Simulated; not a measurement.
# Alloy of ZnSe and BeSe (24 of 64 Zn sites exchanged), 128 atoms, part 2 of 2

PAW.

## 3. Single point with HSE06

Contents of in.yaml:

```yaml
crystal:
  lattice:
    - [0.000000, 10.888158, 10.888158]
    - [10.888158, 0.000000, 10.888158]
    - [10.888158, 10.888158, 0.000000]
  atoms:
    - { symbol: Zn, position: [0.000669, 0.000355, 0.002598] }
    - { symbol: Zn, position: [0.505194, 0.997634, 0.994166] }
    - { symbol: Zn, position: [0.997614, 0.000256, 0.496639] }
    - { symbol: Zn, position: [0.246763, 0.253120, 0.251183] }
    - { symbol: Zn, position: [0.500878, 0.501541, 0.999801] }
    - { symbol: Zn, position: [0.751114, 0.247156, 0.248433] }
    - { symbol: Zn, position: [0.003741, 0.505650, 0.493725] }
    - { symbol: Zn, position: [0.252794, 0.248742, 0.749233] }
    - { symbol: Zn, position: [0.755330, 0.752343, 0.246835] }
    - { symbol: Zn, position: [0.750235, 0.243336, 0.757161] }
    - { symbol: Zn, position: [0.241303, 0.256374, 0.000673] }
    - { symbol: Zn, position: [0.503516, 0.002416, 0.251426] }
    - { symbol: Zn, position: [0.999059, 0.998475, 0.753326] }
    - { symbol: Zn, position: [0.257163, 0.248568, 0.500302] }
    - { symbol: Zn, position: [0.495137, 0.499514, 0.254606] }
    - { symbol: Zn, position: [0.749883, 0.753136, 0.995013] }
    - { symbol: Zn, position: [0.745647, 0.250671, 0.500900] }
    - { symbol: Zn, position: [0.002998, 0.503079, 0.750459] }
    - { symbol: Zn, position: [0.250330, 0.744178, 0.501759] }
    - { symbol: Zn, position: [0.494869, 0.506190, 0.746926] }
    - { symbol: Zn, position: [0.749808, 0.754330, 0.501720] }
    - { symbol: Zn, position: [0.244491, 0.001005, 0.249287] }
    - { symbol: Zn, position: [0.506180, 0.248134, 0.003820] }
    - { symbol: Zn, position: [0.750821, 0.002920, 0.246283] }
    - { symbol: Zn, position: [0.003851, 0.747899, 0.003299] }
    - { symbol: Zn, position: [0.001241, 0.253613, 0.493262] }
    - { symbol: Zn, position: [0.247945, 0.504798, 0.249898] }
    - { symbol: Zn, position: [0.753671, 0.498722, 0.249501] }
    - { symbol: Zn, position: [0.498689, 0.749815, 0.506099] }
    - { symbol: Zn, position: [0.746848, 0.503127, 0.753345] }
    - { symbol: Zn, position: [0.250385, 0.994369, 0.999999] }
    - { symbol: Zn, position: [0.244938, 0.505745, 0.997128] }
    - { symbol: Zn, position: [0.253075, 0.998186, 0.505447] }
    - { symbol: Zn, position: [0.752381, 0.499279, 0.998405] }
    - { symbol: Zn, position: [0.746523, 0.998186, 0.505366] }
    - { symbol: Zn, position: [0.001013, 0.247523, 0.755472] }
    - { symbol: Zn, position: [0.496314, 0.748107, 0.250092] }
    - { symbol: Zn, position: [0.500077, 0.249369, 0.745130] }
    - { symbol: Zn, position: [0.747741, 0.500482, 0.498182] }
    - { symbol: Zn, position: [0.999345, 0.748681, 0.750299] }
    - { symbol: Be, position: [0.000766, 0.495511, 0.002368] }
    - { symbol: Be, position: [0.497686, 0.002319, 0.506611] }
    - { symbol: Be, position: [0.244388, 0.749441, 0.250314] }
    - { symbol: Be, position: [0.493756, 0.496285, 0.501480] }
    - { symbol: Be, position: [0.250984, 0.749411, 0.752412] }
    - { symbol: Be, position: [0.746070, 0.754724, 0.748189] }
    - { symbol: Be, position: [0.001207, 0.998503, 0.249656] }
    - { symbol: Be, position: [0.750040, 0.246235, 0.002802] }
    - { symbol: Be, position: [0.999485, 0.499293, 0.245723] }
    - { symbol: Be, position: [0.252955, 0.751427, 0.998281] }
    - { symbol: Be, position: [0.500744, 0.995452, 0.747066] }
    - { symbol: Be, position: [0.995976, 0.249048, 0.005510] }
    - { symbol: Be, position: [0.496904, 0.750950, 0.995628] }
    - { symbol: Be, position: [0.257966, 0.991752, 0.751127] }
    - { symbol: Be, position: [0.495501, 0.250980, 0.499548] }
    - { symbol: Be, position: [0.745276, 0.996853, 0.751374] }
    - { symbol: Be, position: [0.003355, 0.748942, 0.495300] }
    - { symbol: Be, position: [0.248745, 0.502743, 0.748301] }
    - { symbol: Be, position: [0.750385, 0.001155, 0.995871] }
    - { symbol: Be, position: [0.997241, 0.252475, 0.244611] }
    - { symbol: Be, position: [0.502612, 0.246692, 0.254440] }
    - { symbol: Be, position: [0.006122, 0.749322, 0.248184] }
    - { symbol: Be, position: [0.250775, 0.504237, 0.499901] }
    - { symbol: Be, position: [0.494904, 0.757910, 0.751843] }
    - { symbol: Se, position: [0.056095, 0.069352, 0.071189] }
    - { symbol: Se, position: [0.574677, 0.056382, 0.058881] }
    - { symbol: Se, position: [0.052854, 0.554862, 0.069154] }
    - { symbol: Se, position: [0.062084, 0.062457, 0.561346] }
    - { symbol: Se, position: [0.324572, 0.311290, 0.307172] }
    - { symbol: Se, position: [0.559711, 0.573027, 0.061168] }
    - { symbol: Se, position: [0.551427, 0.067606, 0.566493] }
    - { symbol: Se, position: [0.821765, 0.307379, 0.309232] }
    - { symbol: Se, position: [0.072036, 0.569402, 0.555637] }
    - { symbol: Se, position: [0.304197, 0.808851, 0.308673] }
    - { symbol: Se, position: [0.308030, 0.325558, 0.809311] }
    - { symbol: Se, position: [0.556354, 0.557475, 0.555784] }
    - { symbol: Se, position: [0.827226, 0.810837, 0.307972] }
    - { symbol: Se, position: [0.807121, 0.309455, 0.826173] }
    - { symbol: Se, position: [0.312900, 0.811111, 0.814982] }
    - { symbol: Se, position: [0.805039, 0.819438, 0.803163] }
    - { symbol: Se, position: [0.052186, 0.072257, 0.303722] }
    - { symbol: Se, position: [0.314627, 0.314363, 0.060644] }
    - { symbol: Se, position: [0.556848, 0.067814, 0.325525] }
    - { symbol: Se, position: [0.817432, 0.304953, 0.055106] }
    - { symbol: Se, position: [0.055560, 0.569181, 0.301228] }
    - { symbol: Se, position: [0.315185, 0.800122, 0.066477] }
    - { symbol: Se, position: [0.078643, 0.055264, 0.809723] }
    - { symbol: Se, position: [0.317648, 0.324123, 0.555501] }
    - { symbol: Se, position: [0.560369, 0.556045, 0.324527] }
    - { symbol: Se, position: [0.811180, 0.825071, 0.055137] }
    - { symbol: Se, position: [0.566707, 0.055395, 0.801165] }
    - { symbol: Se, position: [0.810963, 0.310431, 0.566235] }
    - { symbol: Se, position: [0.070463, 0.555438, 0.822689] }
    - { symbol: Se, position: [0.307004, 0.806944, 0.575741] }
    - { symbol: Se, position: [0.555011, 0.578904, 0.806557] }
    - { symbol: Se, position: [0.821921, 0.805203, 0.569693] }
    - { symbol: Se, position: [0.047785, 0.316481, 0.066375] }
    - { symbol: Se, position: [0.311541, 0.061060, 0.313840] }
    - { symbol: Se, position: [0.571357, 0.306513, 0.073930] }
    - { symbol: Se, position: [0.824288, 0.055106, 0.312273] }
    - { symbol: Se, position: [0.073192, 0.806474, 0.069798] }
    - { symbol: Se, position: [0.064920, 0.313456, 0.561870] }
    - { symbol: Se, position: [0.302066, 0.571805, 0.321822] }
    - { symbol: Se, position: [0.557491, 0.805441, 0.057646] }
    - { symbol: Se, position: [0.321166, 0.053217, 0.805818] }
    - { symbol: Se, position: [0.553904, 0.318281, 0.551888] }
    - { symbol: Se, position: [0.824339, 0.560823, 0.307184] }
    - { symbol: Se, position: [0.805007, 0.050748, 0.819022] }
    - { symbol: Se, position: [0.058649, 0.807643, 0.557050] }
    - { symbol: Se, position: [0.302614, 0.571932, 0.804280] }
    - { symbol: Se, position: [0.555786, 0.822728, 0.571018] }
    - { symbol: Se, position: [0.810075, 0.577796, 0.807008] }
    - { symbol: Se, position: [0.313564, 0.064906, 0.057639] }
    - { symbol: Se, position: [0.806553, 0.068117, 0.052178] }
    - { symbol: Se, position: [0.054482, 0.320280, 0.301275] }
    - { symbol: Se, position: [0.308638, 0.574521, 0.056889] }
    - { symbol: Se, position: [0.320782, 0.055241, 0.572782] }
    - { symbol: Se, position: [0.556533, 0.304500, 0.320000] }
    - { symbol: Se, position: [0.824252, 0.560759, 0.056711] }
    - { symbol: Se, position: [0.806056, 0.059771, 0.576000] }
    - { symbol: Se, position: [0.062669, 0.813278, 0.310950] }
    - { symbol: Se, position: [0.059666, 0.308859, 0.826915] }
    - { symbol: Se, position: [0.314141, 0.551553, 0.567749] }
    - { symbol: Se, position: [0.562939, 0.811078, 0.313811] }
    - { symbol: Se, position: [0.559792, 0.314234, 0.812836] }
    - { symbol: Se, position: [0.811531, 0.562832, 0.562621] }
    - { symbol: Se, position: [0.074275, 0.806993, 0.810698] }
    - { symbol: Se, position: [0.561144, 0.813843, 0.811005] }
kpoints:
  mp_grid: { grid: [1, 1, 1] }
hamiltonian:
  xc: hse06
scf:
  occupations: { method: fermi_dirac, width: 0.01 }
output:
  forces: true
  eigenvalues: true
  populations: true
  eigenstates: { kpoints: [[0, 0, 0]], e_range: [-6.0, 6.0], localisation: true }
```

Run with:

```bash
$ dft run in.yaml --threads 8 --pin off --max-ram 118750MiB --runs-dir r --events-out ev --progress --plain --backend cuda --devices 0, --max-vram 170GiB
```

The log of this run was not kept. Its report gave:

```csv
item,value
plane waves,50629
k points,1
bands,932
electrons,1552
SCF iterations,24
outer exchange loops,3
free energy (eV),-485205.4217
E at zero smearing (eV),-485205.4217
Fermi energy (eV),8.233
largest force (eV/Å),0.178 on atom 95
```

It took 2.7 min on 1 × NVIDIA GB200 with 8 threads of Arm Neoverse-V2, shared host; peak host memory 12 GiB.

At the Γ point alone the filled levels end at 6.566 eV and the empty ones begin at 9.893 eV, a spacing of 3.33 eV.

Frontier states and how far they spread:

```csv
level (eV),spin,filling,atoms sharing it,main element,its share,largest atom
-0.37,both,2.00,57.9,Se,0.77,–
-0.03,both,2.00,86.9,Se,0.79,–
0.00,both,2.00,81.3,Se,0.79,–
0.00,both,2.00,84.1,Se,0.79,–
3.33,both,0.00,117.5,Zn,0.44,–
3.56,both,0.00,109.6,Zn,0.35,–
3.59,both,0.00,111.7,Zn,0.37,–
3.60,both,0.00,114.6,Zn,0.39,–
```

The largest force by HSE06 is 0.18 eV/Å, on Se95: the geometry is not this level's minimum.

## 4. r²SCAN single point

in.yaml: that of step 3 with these lines changed.

```diff
@@ -137,3 +137,3 @@
 hamiltonian:
-  xc: hse06
+  xc: r2scan
 scf:
```

Run with:

```bash
$ dft run in.yaml --threads 8 --pin off --max-ram 118750MiB --runs-dir r --events-out ev --progress --plain --backend cuda --devices 0, --max-vram 170GiB
```

The log of this run was not kept. Its report gave:

```csv
item,value
plane waves,65547
k points,1
bands,932
electrons,1552
SCF iterations,11
free energy (eV),-485973.4800
E at zero smearing (eV),-485973.4800
Fermi energy (eV),8.316
largest force (eV/Å),0.082 on atom 104
```

It took 11 s on 1 × NVIDIA GB200 with 8 threads of Arm Neoverse-V2, shared host; peak host memory 7.9 GiB.

At the Γ point alone the filled levels end at 6.920 eV and the empty ones begin at 9.705 eV, a spacing of 2.78 eV.

Frontier states and how far they spread:

```csv
level (eV),spin,filling,atoms sharing it,main element,its share,largest atom
-0.35,both,2.00,59.0,Se,0.75,–
-0.03,both,2.00,87.4,Se,0.78,–
0.00,both,2.00,79.8,Se,0.78,–
0.00,both,2.00,83.4,Se,0.78,–
2.78,both,0.00,115.8,Zn,0.45,–
3.08,both,0.00,110.0,Zn,0.36,–
3.11,both,0.00,111.9,Zn,0.38,–
3.11,both,0.00,114.2,Zn,0.40,–
```

The largest force by r²SCAN is only 0.08 eV/Å (on Se104), so the positions lie close to this level's own in this cell.

## 5. Results

The summary covers parts 1 to 2. Changes of volume or cell count from the first structure of part 1.

```
             level           time   k points  top filled to lowest empty (eV)
PBEsol, relaxation     10 s (GPU)  (½, ½, ½)                             2.90
             HSE06  2.7 min (GPU)          Γ                             3.33
            r²SCAN     11 s (GPU)          Γ                             2.78
```

```
     quantity                                                                         value
   relaxation                                              6 recorded steps, 7.76 eV gained
largest shift                                                                 0.25 Å (Se76)
 relaxed cell  a = 15.398 Å, b = 15.398 Å, c = 15.398 Å, α = 60.00°, β = 60.00°, γ = 60.00°
   mean bonds                                                    Be–Se 2.256, Se–Zn 2.424 Å
```

**Reading.** Relaxation gains 7.76 eV, with shifts up to 0.25 Å (Se76), while the volume changes by +0.1 %. The mean lengths of the listed bonds run from Be–Se 2.26 Å to Se–Zn 2.42 Å. At the same k points, r²SCAN gives a spacing 0.54 eV smaller than the 3.33 eV of HSE06. Rows on different k points differ by sampling as well as by level. The HSE06 single point took about 14 times as long as the r²SCAN one on the same kind of device. No spin–orbit coupling is included; with elements this heavy it would shift the edges. With one k point the spacing samples only the states that fold onto it, so it can exceed the gap over the zone.
